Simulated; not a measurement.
**Numerical settings for Po³³⁺**

Aim: see which numerical settings matter for the polonium ion Po33+. Each run changes a setting or two against a run with the defaults. The defaults are a mesh step of 0.008 in ln r, a mesh end at 40 bohr or more, Anderson mixing 0.5 over 9 steps and a tight residual threshold, with the energy settled to 1e-9 hartree as well; every run has a cap on iterations.

The numbers are computed with a radial shooting solver on a logarithmic mesh, Libxc functionals (Dirac Kohn-Sham, PBEsol, spin-unpolarised, spherical densities, point nucleus; open shells are shared between the two j in proportion to 2j + 1), except any that are marked as measured or tabulated.

## 1. Starting point

| Item | Value |
| --- | --- |
| element | polonium (Z = 84) |
| charge | +33 |
| electrons | 51 |
| configuration | [Kr] 4d10 4f5 |

Outer shells as boxes (Hund's rule):

Po³³⁺
```
[Kr] core
4d [↑↓][↑↓][↑↓][↑↓][↑↓]
4f [↑ ][↑ ][↑ ][↑ ][↑ ][  ][  ]
```

In the logs a row gives level, spin channel, occupation and eigenvalue; Etot, Ekin, Encl (electron-nucleus), Eh (Hartree) and Exc are energies, all in hartree; err is the last residual, it the number of iterations.

## 2. Default settings

Settings of this run:

```text
Z 84
configuration [Kr] 4d10 4f5
relativity Dirac
functional pbe_sol,pbe_sol
spin unpolarised
j_filling average
nucleus point
c 137.035999084
max_iterations 66
```

Command:

```sh
$ python run_ks.py task.json out
```

This one command runs every case of the session in turn.

The program printed:

```text
1s1/2   1   2.0000       -3465.11515426
2s1/2   1   2.0000        -661.12555773
2p1/2   1   2.0000        -637.15539011
2p3/2   1   4.0000        -546.90828256
3s1/2   1   2.0000        -193.63246837
3p1/2   1   2.0000        -182.86945197
3p3/2   1   4.0000        -162.44005444
3d3/2   1   4.0000        -144.96999813
3d5/2   1   6.0000        -140.65468097
4s1/2   1   2.0000         -75.42460003
4p1/2   1   2.0000         -70.69811789
4p3/2   1   4.0000         -64.97685494
4d3/2   1   4.0000         -57.35580696
4d5/2   1   6.0000         -56.21209290
4f5/2   1   2.1429         -46.62930004
4f7/2   1   2.8571         -46.31710598
Etot -21670.744336810814
Ekin 25563.02409766033
Encl -52771.353262809105
Eh 5890.160754995922
Exc -352.5759266579638
err 2.6980827688682755e-09
it 14
```

Wall time 0.17 s (1 thread of Arm Neoverse N1, shared host); peak memory 0.24 GiB.

Highest occupied level: 4f7/2 at -1260.4 eV.

From the orbitals of this run (lengths in bohr):

| level | occupation | energy (eV) | <r> | outermost maximum (interpolated) | 90 % within | nodes |
| --- | --- | --- | --- | --- | --- | --- |
| 3d5/2 | 6 | -3827.4 | 0.1563 | 0.129 | 0.241 | 0 |
| 4s1/2 | 2 | -2052.4 | 0.3551 | 0.343 | 0.506 | 3 |
| 4p1/2 | 2 | -1923.8 | 0.3531 | 0.339 | 0.509 | 2 |
| 4p3/2 | 4 | -1768.1 | 0.3817 | 0.367 | 0.548 | 2 |
| 4d3/2 | 4 | -1560.7 | 0.3748 | 0.354 | 0.550 | 1 |
| 4d5/2 | 6 | -1529.6 | 0.3830 | 0.362 | 0.561 | 1 |
| 4f5/2 | 2.14286 | -1268.8 | 0.3599 | 0.303 | 0.544 | 0 |
| 4f7/2 | 2.85714 | -1260.4 | 0.3635 | 0.307 | 0.548 | 0 |

The radial density on a logarithmic grid:

| r (bohr) | 4πr²ρ (e/bohr) |
| --- | --- |
| 0.000673 | 8.175 |
| 0.000973 | 13.90 |
| 0.00139 | 22.85 |
| 0.00202 | 36.78 |
| 0.00289 | 56.04 |
| 0.00417 | 80.73 |
| 0.00598 | 105.5 |
| 0.00857 | 122.2 |
| 0.0124 | 122.5 |
| 0.0178 | 111.8 |
| 0.0257 | 115.7 |
| 0.0368 | 145.5 |
| 0.0531 | 156.7 |
| 0.0761 | 130.0 |
| 0.110 | 140.2 |
| 0.158 | 134.6 |
| 0.228 | 75.99 |
| 0.327 | 83.34 |
| 0.472 | 47.23 |
| 0.676 | 6.090 |
| 0.977 | 0.1132 |

## 3. Mesh step in ln r 0.12

Settings, as their differences from step 2:

```diff
@@ -8,2 +8,3 @@
 c 137.035999084
+mesh_step 0.12
 max_iterations 66
```

The program printed:

```text
Etot -8.653751758549189e+52
Ekin -1.7307503517098377e+53
Encl -8.713017369032851e+28
Eh 8.653751758549189e+52
Exc -2.0968106378268863e+35
err 1.23712160497786e+23
it 4
```

Wall time 0.01 s (1 thread of Arm Neoverse N1, shared host); peak memory 0.24 GiB.

At least one occupied level has no bound solution here (a level that could not be solved has no row), so no value is taken from this run.

## 4. Mesh step in ln r 0.012

Settings, as their differences from step 3:

```diff
@@ -8,3 +8,3 @@
 c 137.035999084
-mesh_step 0.12
+mesh_step 0.012
 max_iterations 66
```

The program printed:

```text
1s1/2   1   2.0000       -3465.11515426
2s1/2   1   2.0000        -661.12555773
2p1/2   1   2.0000        -637.15539011
2p3/2   1   4.0000        -546.90828256
3s1/2   1   2.0000        -193.63246838
3p1/2   1   2.0000        -182.86945197
3p3/2   1   4.0000        -162.44005444
3d3/2   1   4.0000        -144.96999813
3d5/2   1   6.0000        -140.65468097
4s1/2   1   2.0000         -75.42460002
4p1/2   1   2.0000         -70.69811789
4p3/2   1   4.0000         -64.97685494
4d3/2   1   4.0000         -57.35580696
4d5/2   1   6.0000         -56.21209290
4f5/2   1   2.1429         -46.62930004
4f7/2   1   2.8571         -46.31710598
Etot -21670.744336763943
Ekin 25563.024097672696
Encl -52771.353262694516
Eh 5890.16075491246
Exc -352.5759266545842
err 2.6981467021985497e-09
it 14
```

It took 0.12 s on 1 thread of Arm Neoverse N1, shared host; peak memory 0.24 GiB.

Change of E against the default run: under 1e-4 mhartree.

## 5. Mesh step in ln r 0.005

Settings, as their differences from step 4:

```diff
@@ -8,3 +8,3 @@
 c 137.035999084
-mesh_step 0.012
+mesh_step 0.005
 max_iterations 66
```

The program printed:

```text
1s1/2   1   2.0000       -3465.11515426
2s1/2   1   2.0000        -661.12555773
2p1/2   1   2.0000        -637.15539011
2p3/2   1   4.0000        -546.90828256
3s1/2   1   2.0000        -193.63246837
3p1/2   1   2.0000        -182.86945197
3p3/2   1   4.0000        -162.44005444
3d3/2   1   4.0000        -144.96999813
3d5/2   1   6.0000        -140.65468097
4s1/2   1   2.0000         -75.42460003
4p1/2   1   2.0000         -70.69811789
4p3/2   1   4.0000         -64.97685494
4d3/2   1   4.0000         -57.35580696
4d5/2   1   6.0000         -56.21209290
4f5/2   1   2.1429         -46.62930004
4f7/2   1   2.8571         -46.31710598
Etot -21670.744336815394
Ekin 25563.02410112085
Encl -52771.35326628205
Eh 5890.160755004104
Exc -352.57592665829674
err 2.6981229382037083e-09
it 14
```

It took 0.26 s on 1 thread of Arm Neoverse N1, shared host; peak memory 0.24 GiB.

Change of E against the default run: under 1e-4 mhartree.

## 6. Mesh end (bohr) 20

Settings, as their differences from step 5:

```diff
@@ -8,3 +8,3 @@
 c 137.035999084
-mesh_step 0.005
+mesh_end 20
 max_iterations 66
```

The program printed:

```text
1s1/2   1   2.0000       -3465.11515426
2s1/2   1   2.0000        -661.12555773
2p1/2   1   2.0000        -637.15539011
2p3/2   1   4.0000        -546.90828256
3s1/2   1   2.0000        -193.63246837
3p1/2   1   2.0000        -182.86945197
3p3/2   1   4.0000        -162.44005444
3d3/2   1   4.0000        -144.96999813
3d5/2   1   6.0000        -140.65468097
4s1/2   1   2.0000         -75.42460003
4p1/2   1   2.0000         -70.69811789
4p3/2   1   4.0000         -64.97685494
4d3/2   1   4.0000         -57.35580696
4d5/2   1   6.0000         -56.21209290
4f5/2   1   2.1429         -46.62930004
4f7/2   1   2.8571         -46.31710598
Etot -21670.744336810767
Ekin 25563.024101229443
Encl -52771.353266378195
Eh 5890.160754995958
Exc -352.57592665797364
err 2.698326553032452e-09
it 14
```

Run time: 0.17 s. Hardware: 1 thread of Arm Neoverse N1, shared host; peak memory 0.24 GiB.

Change of E against the default run: under 1e-4 mhartree.

## 7. Mesh end (bohr) 400

Settings, as their differences from step 6:

```diff
@@ -8,3 +8,3 @@
 c 137.035999084
-mesh_end 20
+mesh_end 400
 max_iterations 66
```

The program printed:

```text
1s1/2   1   2.0000       -3465.11515426
2s1/2   1   2.0000        -661.12555773
2p1/2   1   2.0000        -637.15539011
2p3/2   1   4.0000        -546.90828256
3s1/2   1   2.0000        -193.63246837
3p1/2   1   2.0000        -182.86945197
3p3/2   1   4.0000        -162.44005444
3d3/2   1   4.0000        -144.96999813
3d5/2   1   6.0000        -140.65468097
4s1/2   1   2.0000         -75.42460003
4p1/2   1   2.0000         -70.69811789
4p3/2   1   4.0000         -64.97685494
4d3/2   1   4.0000         -57.35580696
4d5/2   1   6.0000         -56.21209290
4f5/2   1   2.1429         -46.62930004
4f7/2   1   2.8571         -46.31710598
Etot -21670.7443368108
Ekin 25563.024098640646
Encl -52771.353263789366
Eh 5890.1607549958835
Exc -352.57592665796074
err 2.698398056982978e-09
it 14
```

It took 0.18 s on 1 thread of Arm Neoverse N1, shared host; peak memory 0.24 GiB.

Change of E against the default run: under 1e-4 mhartree.

## 8. Residual threshold 1e-05

Settings, as their differences from step 7:

```diff
@@ -8,3 +8,3 @@
 c 137.035999084
-mesh_end 400
+threshold 1e-05
 max_iterations 66
```

The program printed:

```text
1s1/2   1   2.0000       -3465.11510852
2s1/2   1   2.0000        -661.12551271
2p1/2   1   2.0000        -637.15534474
2p3/2   1   4.0000        -546.90823740
3s1/2   1   2.0000        -193.63242980
3p1/2   1   2.0000        -182.86941254
3p3/2   1   4.0000        -162.44001647
3d3/2   1   4.0000        -144.96995796
3d5/2   1   6.0000        -140.65464119
4s1/2   1   2.0000         -75.42457730
4p1/2   1   2.0000         -70.69809495
4p3/2   1   4.0000         -64.97683416
4d3/2   1   4.0000         -57.35578549
4d5/2   1   6.0000         -56.21207201
4f5/2   1   2.1429         -46.62927714
4f7/2   1   2.8571         -46.31708335
Etot -21670.74433681076
Ekin 25563.022748717252
Encl -52771.35134336208
Eh 5890.160160308829
Exc -352.57590247475594
err 4.809302374419337e-05
it 9
```

Run time: 0.14 s. Hardware: 1 thread of Arm Neoverse N1, shared host; peak memory 0.24 GiB.

Change of E against the default run: under 1e-4 mhartree.

## 9. Residual threshold 1e-13

Settings, as their differences from step 8:

```diff
@@ -8,3 +8,3 @@
 c 137.035999084
-threshold 1e-05
+threshold 1e-13
 max_iterations 66
```

The program printed:

```text
1s1/2   1   2.0000       -3465.11515426
2s1/2   1   2.0000        -661.12555773
2p1/2   1   2.0000        -637.15539011
2p3/2   1   4.0000        -546.90828256
3s1/2   1   2.0000        -193.63246838
3p1/2   1   2.0000        -182.86945197
3p3/2   1   4.0000        -162.44005444
3d3/2   1   4.0000        -144.96999813
3d5/2   1   6.0000        -140.65468097
4s1/2   1   2.0000         -75.42460003
4p1/2   1   2.0000         -70.69811789
4p3/2   1   4.0000         -64.97685494
4d3/2   1   4.0000         -57.35580696
4d5/2   1   6.0000         -56.21209290
4f5/2   1   2.1429         -46.62930004
4f7/2   1   2.8571         -46.31710598
Etot -21670.74433681074
Ekin 25563.024097648602
Encl -52771.3532627787
Eh 5890.160754976552
Exc -352.5759266571977
err 2.4706752076121353e-13
it 19
```

Run time: 0.2 s. Hardware: 1 thread of Arm Neoverse N1, shared host; peak memory 0.24 GiB.

Change of E against the default run: under 1e-4 mhartree.

## 10. Mixing 1

Settings, as their differences from step 9:

```diff
@@ -8,3 +8,3 @@
 c 137.035999084
-threshold 1e-13
+mixing 1
 max_iterations 66
```

The program printed:

```text
1s1/2   1   2.0000       -3465.11515427
2s1/2   1   2.0000        -661.12555774
2p1/2   1   2.0000        -637.15539012
2p3/2   1   4.0000        -546.90828257
3s1/2   1   2.0000        -193.63246839
3p1/2   1   2.0000        -182.86945198
3p3/2   1   4.0000        -162.44005445
3d3/2   1   4.0000        -144.96999814
3d5/2   1   6.0000        -140.65468099
4s1/2   1   2.0000         -75.42460003
4p1/2   1   2.0000         -70.69811790
4p3/2   1   4.0000         -64.97685494
4d3/2   1   4.0000         -57.35580697
4d5/2   1   6.0000         -56.21209291
4f5/2   1   2.1429         -46.62930004
4f7/2   1   2.8571         -46.31710599
Etot -21670.744336810872
Ekin 25563.024098017973
Encl -52771.3532633119
Eh 5890.160755147135
Exc -352.57592666407857
err 1.3054901400217259e-08
it 10
```

It took 0.14 s on 1 thread of Arm Neoverse N1, shared host; peak memory 0.24 GiB.

Change of E against the default run: under 1e-4 mhartree.

## 11. Mixing history 1, mixing 0.8

Settings, as their differences from step 10:

```diff
@@ -8,3 +8,4 @@
 c 137.035999084
-mixing 1
+history 1
+mixing 0.8
 max_iterations 66
```

The program printed:

```text
1s1/2   1   2.0000       -3465.11515427
2s1/2   1   2.0000        -661.12555774
2p1/2   1   2.0000        -637.15539011
2p3/2   1   4.0000        -546.90828256
3s1/2   1   2.0000        -193.63246838
3p1/2   1   2.0000        -182.86945198
3p3/2   1   4.0000        -162.44005444
3d3/2   1   4.0000        -144.96999814
3d5/2   1   6.0000        -140.65468098
4s1/2   1   2.0000         -75.42460003
4p1/2   1   2.0000         -70.69811790
4p3/2   1   4.0000         -64.97685494
4d3/2   1   4.0000         -57.35580697
4d5/2   1   6.0000         -56.21209291
4f5/2   1   2.1429         -46.62930004
4f7/2   1   2.8571         -46.31710599
Etot -21670.74433681086
Ekin 25563.02409764896
Encl -52771.35326278114
Eh 5890.160754978693
Exc -352.5759266573756
err 7.0888085392808675e-09
it 15
```

Run time: 0.17 s. Hardware: 1 thread of Arm Neoverse N1, shared host; peak memory 0.24 GiB.

Change of E against the default run: under 1e-4 mhartree.

## 12. Mixing history 1, mixing 0.5

Settings, as their differences from step 11:

```diff
@@ -9,3 +9,3 @@
 history 1
-mixing 0.8
+mixing 0.5
 max_iterations 66
```

The program printed:

```text
1s1/2   1   2.0000       -3465.11515428
2s1/2   1   2.0000        -661.12555774
2p1/2   1   2.0000        -637.15539012
2p3/2   1   4.0000        -546.90828257
3s1/2   1   2.0000        -193.63246838
3p1/2   1   2.0000        -182.86945198
3p3/2   1   4.0000        -162.44005445
3d3/2   1   4.0000        -144.96999814
3d5/2   1   6.0000        -140.65468098
4s1/2   1   2.0000         -75.42460003
4p1/2   1   2.0000         -70.69811790
4p3/2   1   4.0000         -64.97685495
4d3/2   1   4.0000         -57.35580697
4d5/2   1   6.0000         -56.21209291
4f5/2   1   2.1429         -46.62930005
4f7/2   1   2.8571         -46.31710599
Etot -21670.744336810807
Ekin 25563.024097682126
Encl -52771.353262815814
Eh 5890.160754980465
Exc -352.57592665758557
err 9.49964040844332e-09
it 32
```

It took 0.31 s on 1 thread of Arm Neoverse N1, shared host; peak memory 0.24 GiB.

Change of E against the default run: under 1e-4 mhartree.

## 13. Mixing history 20

Settings, as their differences from step 12:

```diff
@@ -8,4 +8,3 @@
 c 137.035999084
-history 1
-mixing 0.5
+history 20
 max_iterations 66
```

The program printed:

```text
1s1/2   1   2.0000       -3465.11515425
2s1/2   1   2.0000        -661.12555772
2p1/2   1   2.0000        -637.15539009
2p3/2   1   4.0000        -546.90828254
3s1/2   1   2.0000        -193.63246836
3p1/2   1   2.0000        -182.86945196
3p3/2   1   4.0000        -162.44005443
3d3/2   1   4.0000        -144.96999812
3d5/2   1   6.0000        -140.65468096
4s1/2   1   2.0000         -75.42460002
4p1/2   1   2.0000         -70.69811788
4p3/2   1   4.0000         -64.97685493
4d3/2   1   4.0000         -57.35580695
4d5/2   1   6.0000         -56.21209289
4f5/2   1   2.1429         -46.62930003
4f7/2   1   2.8571         -46.31710597
Etot -21670.74433681079
Ekin 25563.024097243462
Encl -52771.35326220098
Eh 5890.160754796608
Exc -352.5759266498777
err 1.4959212573271422e-08
it 20
```

It took 0.22 s on 1 thread of Arm Neoverse N1, shared host; peak memory 0.24 GiB.

Change of E against the default run: under 1e-4 mhartree.

## 14. Iteration cap 5

Settings, as their differences from step 13:

```diff
@@ -8,3 +8,2 @@
 c 137.035999084
-history 20
-max_iterations 66
+max_iterations 5
```

The program printed:

```text
1s1/2   1   2.0000       -3465.22318921
2s1/2   1   2.0000        -661.24183298
2p1/2   1   2.0000        -637.27188554
2p3/2   1   4.0000        -547.02532358
3s1/2   1   2.0000        -193.73485484
3p1/2   1   2.0000        -182.97431329
3p3/2   1   4.0000        -162.54069592
3d3/2   1   4.0000        -145.07719406
3d5/2   1   6.0000        -140.76085071
4s1/2   1   2.0000         -75.48425229
4p1/2   1   2.0000         -70.75832647
4p3/2   1   4.0000         -65.03256145
4d3/2   1   4.0000         -57.41302035
4d5/2   1   6.0000         -56.26809345
4f5/2   1   2.1429         -46.68989607
4f7/2   1   2.8571         -46.37704879
Etot -21670.74387041651
Ekin 25566.06667780375
Encl -52775.701689511654
Eh 5891.522329933616
Exc -352.63118864222076
err 0.12150832357775024
it 5
```

Run time: 0.07 s. Hardware: 1 thread of Arm Neoverse N1, shared host; peak memory 0.24 GiB.

Not converged, so its numbers are not used.

## 15. Results

| setting | mesh points | iterations | converged | change of E (mhartree) | time |
| --- | --- | --- | --- | --- | --- |
| Default settings | 2476 | 14 | yes | 0 | 0.17 s |
| mesh step in ln r 0.12 | 166 | 4 | no | - | 0.01 s |
| mesh step in ln r 0.012 | 1651 | 14 | yes | 0 | 0.12 s |
| mesh step in ln r 0.005 | 3962 | 14 | yes | 0 | 0.26 s |
| mesh end (bohr) 20 | 2390 | 14 | yes | 0 | 0.17 s |
| mesh end (bohr) 400 | 2764 | 14 | yes | 0 | 0.18 s |
| residual threshold 1e-05 | 2476 | 9 | yes | 0 | 0.14 s |
| residual threshold 1e-13 | 2476 | 19 | yes | 0 | 0.2 s |
| mixing 1 | 2476 | 10 | yes | 0 | 0.14 s |
| mixing history 1, mixing 0.8 | 2476 | 15 | yes | 0 | 0.17 s |
| mixing history 1, mixing 0.5 | 2476 | 32 | yes | 0 | 0.31 s |
| mixing history 20 | 2476 | 20 | yes | 0 | 0.22 s |
| iteration cap 5 | 2476 | 5 | no | - | 0.07 s |

What this shows: A zero stands for a change under the printed digits. No run that converges misses the default energy by more than 1 mhartree. Not converged or rejected: mesh step in ln r 0.12; iteration cap 5.
